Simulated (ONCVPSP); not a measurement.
# Cerium: generating and testing an ONCV potential

Task: generate the file, and judge it by its errors in other configurations, its logarithmic derivatives, its ghosts and its cutoff.

Method: ONCVPSP 4.0.1, PBE, scalar-relativistic.

## Step 1: Settings

Typed settings, in words:

```json
{"element": "cerium (Ce, Z = 58)", "type": "optimised norm-conserving Vanderbilt (ONCV)", "frozen core": "[Kr] 4d10", "valence charge": "12", "reference configuration": "4f1 5s2 5p6 5d1 6s2", "partial waves": "5s+6s: rc 2.85 bohr, ncon 3, nbas 7, qcut 4.5 1/bohr, 2 projectors; 5p: rc 1.80 bohr, ncon 5, nbas 9, qcut 5.5 1/bohr, 2 projectors, debl 1.8 Ha; 5d: rc 2.35 bohr, ncon 4, nbas 8, qcut 3.5 1/bohr, 2 projectors, debl 0.9 Ha; 4f: rc 1.40 bohr, ncon 5, nbas 9, qcut 13.8 1/bohr, 2 projectors, debl 2.6 Ha", "local potential": "polynomial inside 1.20 bohr (lpopt 3, dvloc0 0 Ha)", "core correction": "Teter function, fcfact 3.75, rcfact 1.25"}
```

An earlier all-electron run gives the scale for the radii.

All-electron outer shells of the reference configuration (PBE, scalar-relativistic, ld1.x):

```tsv
shell	level (eV)	outermost node (bohr)	outermost maximum (bohr)
4d	-110.49	0.31	0.66
5s	-40.59	0.75	1.37
5p	-23.22	0.81	1.55
4f	-5.38	–	0.71
6s	-3.74	1.82	3.72
5d	-3.06	0.92	2.15
6p	-1.35	2.16	4.90
```

## Step 2: Generation

Input file Ce.dat:

```
# ATOM AND REFERENCE CONFIGURATION
# atsym  z   nc   nv     iexc    psfile
  Ce 58.00    9    5        4      upf
#
#   n    l    f
    1    0    2.00
    2    0    2.00
    2    1    6.00
    3    0    2.00
    3    1    6.00
    3    2   10.00
    4    0    2.00
    4    1    6.00
    4    2   10.00
    4    3    1.00
    5    0    2.00
    5    1    6.00
    5    2    1.00
    6    0    2.00
#
# PSEUDOPOTENTIAL AND OPTIMIZATION
# lmax
    3
#
#   l,   rc,      ep,       ncon, nbas, qcut
    0    2.85    0.00    3    7    4.50
    1    1.80    0.00    5    9    5.50
    2    2.35    0.00    4    8    3.50
    3    1.40    0.00    5    9   13.80
#
# LOCAL POTENTIAL
# lloc, lpopt,  rc(5),   dvloc0
    4    3    1.20    0.00
#
# VANDERBILT-KLEINMAN-BYLANDER PROJECTORs
# l, nproj, debl
    0    2    0.40
    1    2    1.80
    2    2    0.90
    3    2    2.60
#
# MODEL CORE CHARGE
# icmod, fcfact, rcfact
    3    3.75    1.25
#
# LOG DERIVATIVE ANALYSIS
# epsh1, epsh2, depsh
   -3.00    5.00    0.02
#
# OUTPUT GRID
# rlmax, drl
    6.00    0.01
#
# TEST CONFIGURATIONS
# ncnf
    4
# nvcnf
#   n    l    f
    5
    4    3    1.00
    5    0    2.00
    5    1    6.00
    5    2    1.00
    6    0    1.00
#
    5
    4    3    1.00
    5    0    2.00
    5    1    6.00
    5    2    1.00
    6    0    0.00
#
    5
    4    3    1.00
    5    0    2.00
    5    1    6.00
    5    2    0.00
    6    0    0.00
#
    6
    4    3    1.00
    5    0    2.00
    5    1    6.00
    5    2    1.00
    6    0    1.00
    6    1    1.00
#
```

Launch:

```
$ oncvpsp.x < Ce.dat > Ce.out
```

Output in Ce.out (without the consistency checks and plot data):

```text
ONCVPSP  (Optimized Norm-Conservinng Vanderbilt PSeudopotential)
scalar-relativistic version 4.0.1

#   n    l    f        energy (Ha)
    1    0    2.00    -1.4799411E+03
    2    0    2.00    -2.3695921E+02
    2    1    6.00    -2.1221216E+02
    3    0    2.00    -5.1025506E+01
    3    1    6.00    -4.3156225E+01
    3    2   10.00    -3.1981862E+01
    4    0    2.00    -1.0324820E+01
    4    1    6.00    -7.7563172E+00
    4    2   10.00    -4.0602388E+00
    4    3    1.00    -1.9776557E-01
    5    0    2.00    -1.4916576E+00
    5    1    6.00    -8.5351103E-01
    5    2    1.00    -1.1241853E-01
    6    0    2.00    -1.3761889E-01

Reference configufation results
  iterations    29
  all-electron total energy (Ha)   -8.86045642D+03

Begin loop to  construct optimized pseudo wave functions
and semi-local pseudopoentials for all angular momenta

Calculating optimized projector #   1

 for l=   0

    Fraction of norm inside rc  0.985873
    Optimizing pswf for qcut=   4.50 a_B^-1,  ecut=  10.11 Ha
    Residual kinetic energy error=  2.70D-07 Ha

    Energy error per electron        Cutoff
         Ha          eV             Ha
         0.01000     0.27211        2.18
         0.00100     0.02721        4.88
         0.00010     0.00272        6.91
         0.00001     0.00027        8.32

Calculating optimized projector #   2

 for l=   0

    Fraction of norm inside rc  0.134347
    Optimizing pswf for qcut=   4.50 a_B^-1,  ecut=  10.11 Ha
    Residual kinetic energy error=  7.02D-07 Ha

    Energy error per electron        Cutoff
         Ha          eV             Ha
         0.01000     0.27211        1.81
         0.00100     0.02721        4.99
         0.00010     0.00272        7.25
         0.00001     0.00027        8.69

   Wellstate for l =  1  n =  7
     eigenvalue =   0.9465
     asymptotic potential =   1.4465
     half-point radius =  5.2228

Calculating optimized projector #   1

 for l=   1

    Fraction of norm inside rc  0.573742
    Optimizing pswf for qcut=   5.50 a_B^-1,  ecut=  15.14 Ha
    Residual kinetic energy error=  6.77D-04 Ha

    Energy error per electron        Cutoff
         Ha          eV             Ha
         0.01000     0.27211       10.40
         0.00100     0.02721       14.49
         0.00010     0.00272       43.02
         0.00001     0.00027       75.88

Calculating optimized projector #   2

 for l=   1

    Fraction of norm inside rc  0.074345
    Optimizing pswf for qcut=   5.50 a_B^-1,  ecut=  15.14 Ha
    Residual kinetic energy error=  4.31D-04 Ha

    Energy error per electron        Cutoff
         Ha          eV             Ha
         0.01000     0.27211        8.89
         0.00100     0.02721       13.70
         0.00010     0.00272       32.01
         0.00001     0.00027       95.71

   Wellstate for l =  2  n =  6
     eigenvalue =   0.7876
     asymptotic potential =   1.2876
     half-point radius =  4.2262

Calculating optimized projector #   1

 for l=   2

    Fraction of norm inside rc  0.382597
    Optimizing pswf for qcut=   3.49 a_B^-1,  ecut=   6.11 Ha
    Residual kinetic energy error=  8.54D-04 Ha

    Energy error per electron        Cutoff
         Ha          eV             Ha
         0.01000     0.27211        4.37
         0.00100     0.02721        5.99
         0.00010     0.00272       11.43
         0.00001     0.00027       35.36

Calculating optimized projector #   2

 for l=   2

    Fraction of norm inside rc  0.240868
    Optimizing pswf for qcut=   3.49 a_B^-1,  ecut=   6.11 Ha
    Residual kinetic energy error=  3.22D-03 Ha

    Energy error per electron        Cutoff
         Ha          eV             Ha
         0.01000     0.27211        5.18
         0.00100     0.02721        7.00
         0.00010     0.00272       12.15
         0.00001     0.00027       22.85

   Wellstate for l =  3  n =  6
     eigenvalue =   2.4022
     asymptotic potential =   2.9022
     half-point radius =  3.3896

Calculating optimized projector #   1

 for l=   3

    Fraction of norm inside rc  0.760845
    Optimizing pswf for qcut=  13.79 a_B^-1,  ecut=  95.11 Ha
    Residual kinetic energy error=  1.95D-06 Ha

    Energy error per electron        Cutoff
         Ha          eV             Ha
         0.01000     0.27211       65.21
         0.00100     0.02721       75.52
         0.00010     0.00272       83.63
         0.00001     0.00027       90.00

Calculating optimized projector #   2

 for l=   3

    Fraction of norm inside rc  0.085376
    Optimizing pswf for qcut=  13.79 a_B^-1,  ecut=  95.11 Ha
    Residual kinetic energy error=  7.42D-06 Ha

    Energy error per electron        Cutoff
         Ha          eV             Ha
         0.01000     0.27211       64.34
         0.00100     0.02721       76.73
         0.00010     0.00272       86.06
         0.00001     0.00027       94.89

Construct Vanderbilt / Kleinmman-Bylander projectors

B matrix Hermiticity error, ll=   0
   1   2    9.1600E-05

  Orthonormal projector coefficients  8.4717E+00  8.7148E-01

B matrix Hermiticity error, ll=   1
   1   2   -1.5453E-04

  Orthonormal projector coefficients  8.6501E+00  1.1505E+00

B matrix Hermiticity error, ll=   2
   1   2    6.1813E-05

  Orthonormal projector coefficients  4.5887E+00  4.6999E-01

B matrix Hermiticity error, ll=   3
   1   2   -3.6984E-04

  Orthonormal projector coefficients -1.7944E+01 -4.9507E+00

Model core correction analysis
  based on d2Exc/dn_idn_j

d2excae - all-electron derivatives

   -1.851062D-02   -1.402508D-02   -1.088367D-02   -4.408601D-03
   -1.585221D-03
   -1.402470D-02   -2.637007D-02   -2.298185D-02   -9.152915D-03
   -1.669539D-03
   -1.088336D-02   -2.298185D-02   -2.296350D-02   -1.271378D-02
   -2.591705D-03
   -4.408390D-03   -9.152708D-03   -1.271365D-02   -1.752935D-02
   -1.344632D-02
   -1.584970D-03   -1.669175D-03   -2.590917D-03   -1.344251D-02
   -2.373447D-02

d2excps - pseudofunction derivatives with no core correction

   -8.505744D-02   -4.107237D-02   -1.806155D-02   -5.694184D-03
   -3.944652D-03
   -4.108965D-02   -3.593319D-02   -2.327886D-02   -8.990738D-03
   -2.810986D-03
   -1.807004D-02   -2.327911D-02   -2.508980D-02   -1.328487D-02
   -2.660349D-03
   -5.695500D-03   -8.990588D-03   -1.328475D-02   -1.766271D-02
   -1.350284D-02
   -3.946584D-03   -2.811104D-03   -2.659555D-03   -1.349906D-02
   -2.384629D-02

rms 2nd derivative error    1.563289E-02

rmatch, rhocmatch    1.1656    3.8688

Teter function model core charge with specified parameters

d2excps - pseudofunction derivatives with core correction

   -4.772885D-02   -2.703186D-02   -1.356937D-02   -4.877755D-03
   -2.711311D-03
   -2.703424D-02   -2.503616D-02   -2.058568D-02   -8.543117D-03
   -1.816741D-03
   -1.356986D-02   -2.058531D-02   -2.401278D-02   -1.319639D-02
   -2.429108D-03
   -4.877679D-03   -8.542841D-03   -1.319631D-02   -1.770583D-02
   -1.345514D-02
   -2.711322D-03   -1.816387D-03   -2.428310D-03   -1.345136D-02
   -2.375409D-02

rms 2nd derivative error    7.000684E-03

Pseudoatom total energy  -39.102367

Diagnostic tests using Vanderbilt-Kleinman-Bylander pseudopotentials
  1 or more projectors used as specified by nproj input data

   l    rcore       rmatch      e in        delta e   norm test  slope test

   0   2.8592428   2.9460556  -1.4916576   0.0000009   1.0000525   1.0000418
   0   2.8592428   2.9460556  -0.1376189   0.0000022   1.0000208   0.9999850

   1   1.8038754   1.8586449  -0.8535110  -0.0000061   1.0000764   1.0000956
   1   1.8038754   1.8586449   0.9464890   0.0000005   1.0003197   1.0003197

   2   2.3611069   2.4327953  -0.1124185   0.0000009   1.0000318   1.0000373
   2   2.3611069   2.4327953   0.7875815   0.0000005   1.0001649   1.0001649

   3   1.4031088   1.4457102  -0.1977656   0.0000081   1.0001703   1.0001472
   3   1.4031088   1.4457102   2.4022344   0.0000980   1.0003198   1.0003198

 Testing for bound ghosts
   n   l    E NL Schr. Eq   E Basis Diag.   E Cutoff

   1   0       -1.491657       -1.491627     23.45
       0                       -0.974172     23.45  WARNING - GHOST(-)
   2   0       -0.137617       -0.131231     23.45

   2   1       -0.853517       -0.853126    121.25

   3   2       -0.112418       -0.106908     61.62

   4   3       -0.197758       -0.194490    250.69

 Testing for highly-localized positive-energy ghosts
       l    <radius>/rc     E Basis Diag.   E Cutoff

Test configuration 0

   n   l     f        eae           eps        diff
   1   0  2.0000-1479.94110866
   2   0  2.0000 -236.95921040
   2   1  6.0000 -212.21215917
   3   0  2.0000  -51.02550606
   3   1  6.0000  -43.15622483
   3   2 10.0000  -31.98186178
   4   0  2.0000  -10.32482030
   4   1  6.0000   -7.75631720
   4   2 10.0000   -4.06023881
   4   3  1.0000   -0.19776557   -0.19775752    8.05D-06
   5   0  2.0000   -1.49165757   -1.49165671    8.54D-07
   5   1  6.0000   -0.85351103   -0.85351715   -6.12D-06
   5   2  1.0000   -0.11241853   -0.11241759    9.43D-07
   6   0  2.0000   -0.13761889   -0.13761668    2.21D-06

    Total energies and differences
      AE_ref= -8.86045642D+03  AE_tst= -8.86045642D+03  dif=  0.00D+00
      PS_ref= -3.91023672D+01  PS_tst= -3.91023672D+01  dif= -2.13D-14
      PSP excitation error=  2.13D-14

Test configuration 1

   n   l     f        eae           eps        diff
   1   0  2.0000-1480.16007880
   2   0  2.0000 -237.17727305
   2   1  6.0000 -212.43027002
   3   0  2.0000  -51.24341272
   3   1  6.0000  -43.37413539
   3   2 10.0000  -32.19975493
   4   0  2.0000  -10.54259113
   4   1  6.0000   -7.97405561
   4   2 10.0000   -4.27786647
   4   3  1.0000   -0.41470364   -0.41620042   -1.50D-03
   5   0  2.0000   -1.70862914   -1.70951631   -8.87D-04
   5   1  6.0000   -1.06993806   -1.07000698   -6.89D-05
   5   2  1.0000   -0.31469321   -0.31457437    1.19D-04
   6   0  1.0000   -0.31201117   -0.31208742   -7.62D-05

    Total energies and differences
      AE_ref= -8.86045642D+03  AE_tst= -8.86023334D+03  dif=  2.23D-01
      PS_ref= -3.91023672D+01  PS_tst= -3.88792099D+01  dif=  2.23D-01
      PSP excitation error= -7.31D-05

Test configuration 2

   n   l     f        eae           eps        diff
   1   0  2.0000-1480.41747061
   2   0  2.0000 -237.43339831
   2   1  6.0000 -212.68646148
   3   0  2.0000  -51.49912321
   3   1  6.0000  -43.62985240
   3   2 10.0000  -32.45548012
   4   0  2.0000  -10.79787533
   4   1  6.0000   -8.22927087
   4   2 10.0000   -4.53288251
   4   3  1.0000   -0.66805954   -0.67184860   -3.79D-03
   5   0  2.0000   -1.96141576   -1.96373263   -2.32D-03
   5   1  6.0000   -1.32058656   -1.32078569   -1.99D-04
   5   2  1.0000   -0.54588356   -0.54558483    2.99D-04

    Total energies and differences
      AE_ref= -8.86045642D+03  AE_tst= -8.85982612D+03  dif=  6.30D-01
      PS_ref= -3.91023672D+01  PS_tst= -3.84717609D+01  dif=  6.31D-01
      PSP excitation error= -3.05D-04

Test configuration 3

   n   l     f        eae           eps        diff
   1   0  2.0000-1480.81149717
   2   0  2.0000 -237.83077466
   2   1  6.0000 -213.08373478
   3   0  2.0000  -51.89343533
   3   1  6.0000  -44.02418306
   3   2 10.0000  -32.85042818
   4   0  2.0000  -11.18922491
   4   1  6.0000   -8.62048481
   4   2 10.0000   -4.92396187
   4   3  1.0000   -1.05268605   -1.05338174   -6.96D-04
   5   0  2.0000   -2.33978250   -2.34138013   -1.60D-03
   5   1  6.0000   -1.68760204   -1.68743125    1.71D-04

    Total energies and differences
      AE_ref= -8.86045642D+03  AE_tst= -8.85912132D+03  dif=  1.34D+00
      PS_ref= -3.91023672D+01  PS_tst= -3.77672747D+01  dif=  1.34D+00
      PSP excitation error=  4.19D-06

Test configuration 4

   n   l     f        eae           eps        diff
   1   0  2.0000-1479.98321248
   2   0  2.0000 -237.00102599
   2   1  6.0000 -212.25395521
   3   0  2.0000  -51.06736958
   3   1  6.0000  -43.19808516
   3   2 10.0000  -32.02371613
   4   0  2.0000  -10.36670624
   4   1  6.0000   -7.79818243
   4   2 10.0000   -4.10204828
   4   3  1.0000   -0.23920687   -0.24095911   -1.75D-03
   5   0  2.0000   -1.53343475   -1.53426598   -8.31D-04
   5   1  6.0000   -0.89468207   -0.89473920   -5.71D-05
   5   2  1.0000   -0.14537271   -0.14523667    1.36D-04
   6   0  1.0000   -0.16050964   -0.16056706   -5.74D-05
   6   1  1.0000   -0.06854466   -0.06854603   -1.37D-06

    Total energies and differences
      AE_ref= -8.86045642D+03  AE_tst= -8.86036639D+03  dif=  9.00D-02
      PS_ref= -3.91023672D+01  PS_tst= -3.90122993D+01  dif=  9.01D-02
      PSP excitation error= -3.32D-05
```

It took 7.1 s on 1 thread, shared host.

Partial waves on a coarse radial grid (AE all-electron, PS pseudo):

```tsv
r (bohr)	4f AE	4f PS	5s AE	5s PS
0.143	0.1075	0.0123	0.1544	0.1440
0.285	0.4482	0.1506	0.1413	0.2829
0.428	0.7506	0.5041	-0.4328	0.4146
0.570	0.9107	0.8943	-0.4720	0.5333
0.713	0.9517	1.0774	-0.1213	0.6371
0.855	0.9216	1.0264	0.3033	0.7209
0.998	0.8570	0.8932	0.6445	0.7831
1.140	0.7804	0.7849	0.8554	0.8207
1.283	0.7018	0.7018	0.9522	0.8335
1.425	0.6270	0.6269	0.9620	0.8219
1.568	0.5569	0.5568	0.9146	0.7884
1.710	0.4932	0.4931	0.8345	0.7370
1.853	0.4355	0.4354	0.7383	0.6719
1.995	0.3844	0.3843	0.6394	0.5990
2.138	0.3388	0.3388	0.5439	0.5223
2.280	0.2990	0.2989	0.4571	0.4472
2.423	0.2638	0.2637	0.3797	0.3761
2.565	0.2332	0.2332	0.3133	0.3124
2.708	0.2063	0.2063	0.2564	0.2563
2.850	0.1829	0.1829	0.2090	0.2090
2.992	0.1625	0.1625	0.1697	0.1696
3.135	0.1445	0.1445	0.1370	0.1370
3.278	0.1288	0.1287	0.1103	0.1103
3.420	0.1150	0.1150	0.0888	0.0888
3.563	0.1028	0.1028	0.0712	0.0712
3.705	0.0921	0.0921	0.0570	0.0570
```

Densities times 4π (e/bohr³); a dash where the program caps the true core:

```tsv
r (bohr)	pseudo valence	true core	model core
0.143	2.263	–	14.07
0.428	3.66	–	11.02
0.713	4.903	–	6.678
0.998	3.989	11.56	3.046
1.283	3.6	1.774	0.9893
1.568	2.636	0.2665	0.2041
1.853	1.558	0.04066	0.01958
2.138	0.8326	0.006348	9.425e-05
2.423	0.4406	0.001012	0.0003069
2.708	0.2477	0.0001641	6.476e-05
2.992	0.1538	2.728e-05	3.662e-06
3.278	0.1049	4.492e-06	1.191e-05
3.563	0.07662	7.433e-07	5.649e-07
```

## Step 3: The configuration tests of the same run

Excitation and ionisation energies from 4f1 5s2 5p6 5d1 6s2, with the error of the potential.

```tsv
valence configuration	charge	ΔE all-electron (eV)	error AE − PS (meV)
4f1 5s2 5p6 5d1 6s1	+1	6.070	-2.0
4f1 5s2 5p6 5d1 6s0	+2	17.151	-8.3
4f1 5s2 5p6 5d0 6s0	+3	36.330	+0.1
4f1 5s2 5p6 5d1 6s1 6p1	0	2.450	-0.9
```

## Step 4: Scattering by logarithmic derivatives

Taken from the files of the generation run. The phase is arctan(r·R′/R) of the radial function R, unwrapped, with energies in Ha. A pole is an energy at which the radial function vanishes at the test radius. The pseudo phase is shifted by a multiple of π to meet the all-electron one at the reference energy. Levels narrower than the energy grid can be missing from the poles. Where the grid stepped over a known ghost or core level, its pole and its step of π were put in at the level's energy. The last column is the largest difference on the grid between −0.5 and +0.5 Ha.

```tsv
channel	radius (bohr)	reference (Ha)	poles AE	poles PS	window around the reference with phases within 0.05 rad (Ha)	largest difference near zero (rad)
s	2.89	-0.14	-1.43, 1.63	-1.43, -0.97, 1.62	-1.0 to 2.8	0.001
p	1.83	-0.85	1.01	1.01, 4.75	below 3.4	0.000
d	2.39	-0.11	0.94	0.94, 4.79	below 2.5	0.000
f	1.42	-0.20	0.60	0.60	the whole range	0.000
```

Phases (rad) along the scan:

```tsv
E (Ha)	s AE	s PS	d AE	d PS
-2.98	1.380	4.522	1.348	1.347
-2.54	1.351	4.493	1.321	1.320
-2.10	1.296	4.438	1.281	1.280
-1.66	0.951	4.091	1.218	1.218
-1.22	-1.764	1.377	1.100	1.099
-0.78	-1.939	-1.937	0.792	0.792
-0.34	-2.302	-2.302	-0.303	-0.304
0.10	-3.675	-3.675	-1.199	-1.199
0.54	-4.399	-4.399	-1.456	-1.456
0.98	-4.589	-4.589	-1.580	-1.580
1.42	-4.680	-4.681	-1.675	-1.675
1.86	-4.746	-4.749	-1.787	-1.790
2.30	-4.813	-4.823	-2.004	-2.021
2.74	-4.917	-4.961	-2.802	-2.981
3.18	-5.226	-5.705	-4.090	-4.207
3.62	-6.967	-7.478	-4.424	-4.486
4.06	-7.580	-7.706	-4.545	-4.598
4.50	-7.713	-7.786	-4.609	-4.669
4.94	-7.773	-7.834	-4.652	-4.737
```

## Step 5: Plane-wave cutoff and ghosts

From the same output: the cutoffs (Ha) at which the residual kinetic energy of the hardest occupied pseudo-wave falls to 1 and 0.1 mHa per electron are 76 Ha and 84 Ha.

The program's own ghost test: GHOST(-) flagged for s at -26.5 eV; no localised positive-energy state flagged.

Cutoff (Ha) at which the first wave of each channel reaches a given error (Ha per electron):

```tsv
error	s	p	d	f
1.0e-02	2.2	10.4	4.4	65.2
3.2e-03	2.8	12.6	5.2	70.7
1.0e-03	4.9	14.5	6.0	75.5
3.2e-04	6.2	21.6	7.3	79.6
1.0e-04	6.9	43.0	11.4	83.6
3.2e-05	7.7	68.6	21.5	86.9
1.0e-05	8.3	75.9	35.4	90.0
```

## Step 6: What came out

| quantity | value |
| --- | --- |
| cutoffs for 1 and 0.1 mHa per electron, occupied waves | 76 Ha and 84 Ha |
| bound ghosts | s at -26.51 eV |
| GHOST(+) flags | none at low energy |
| largest test error (AE − PS) | -8.3 meV, for 4f1 5s2 5p6 5d1 6s0 |
| largest phase difference near zero energy, channels read | 0.001 rad |
| rms error of d²Exc/dn², without and with the model core | 15.63 and 7.00 mHa |

It has a bound ghost (s), a state that the atom doesn't have, and that rules the file out. The worst unpolarised test, 4f1 5s2 5p6 5d1 6s0, is off by 8.3 meV on 17.2 eV; by total energies transferability rates as good. Atomic tests can pass in spite of a ghost, since they solve only for the levels asked. It counts as very hard, with 76 Ha needed at the looser tolerance. At the looser tolerance the 4f wave is the slowest; 5p needs 14 Ha. Near zero energy the phases of the channels with partial waves agree within 0.001 rad. The pseudo curves have a pole with no partner nearby in the atom's: s at -0.97 Ha.
